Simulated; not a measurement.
What does this script print? It uses the Python package of the program (0.2.0).

The script reads `ch2cl2ssi.xyz`:
```text
7

Cl   -0.80270   -2.37040   -0.56260
Si    0.00860   -0.75460    0.35450
Cl    1.57500   -1.26740    1.47020
C    -0.24770    0.94850   -0.11620
S     0.83640    0.49690   -1.28890
H    -0.02030    1.72440    0.58800
H    -1.28800    1.15450   -0.49060
```

`ip_ch2cl2ssi.py`
```python
'''Removing and adding an electron on CH2Cl2SSi at fixed geometry.'''

import dft


def single_point(molecule, charge=0, unpaired=0):
    calc = molecule.calculation().basis(gaussian='def2-SVPD').correlation('mp2')
    if charge:
        calc = calc.charge(charge)
    if unpaired:
        calc = calc.spin('collinear', total=unpaired)
    report = calc.run(threads=1, backend='cpu').report
    if report['published_state_doubts']:
        print('  doubts:', report['published_state_doubts'])
    return report['free_energy_ev']


def main() -> None:
    ch2cl2ssi = dft.Crystal.molecule_from_extxyz('ch2cl2ssi.xyz')

    # delta-SCF style differences, no relaxation
    parent = single_point(ch2cl2ssi, 0, 0)
    cation = single_point(ch2cl2ssi, 1, 1)
    print(f'E(N)   = {parent:.5f} eV')
    print(f'E(N-1) = {cation:.5f} eV  (1 unpaired)')
    print(f'vertical ionisation energy {cation - parent:.3f} eV')
    anion = single_point(ch2cl2ssi, -1, 1)
    print(f'E(N+1) = {anion:.5f} eV  (1 unpaired)')
    print(f'vertical electron affinity {parent - anion:.3f} eV' + ('' if anion < parent else ' (unbound in this basis)'))
    print(f'fundamental gap IP - EA = {cation + anion - 2 * parent:.3f} eV')


if __name__ == '__main__':
    main()
```

```console
$ python ip_ch2cl2ssi.py
E(N)   = -44754.24695 eV
E(N-1) = -44745.61605 eV  (1 unpaired)
vertical ionisation energy 8.631 eV
E(N+1) = -44754.71085 eV  (1 unpaired)
vertical electron affinity 0.464 eV
fundamental gap IP - EA = 8.167 eV
```

At this unrelaxed geometry removing an electron costs 8.63 eV and adding one releases 0.46 eV.

What to keep in mind:
- Total energies depend on the basis set; only differences at equal settings carry meaning.
- The geometry is a force-field or estimated start, not a minimum of this method, and the basis set is short of its limit. All parts are taken at fixed geometry, without zero-point energy. At an unrelaxed start these energies can be a whole eV from those at the minimum, and a small affinity can change sign.
- It ran for 30 s on 1 thread of Arm Neoverse V1, on a shared host, peak memory 0.54 GiB.
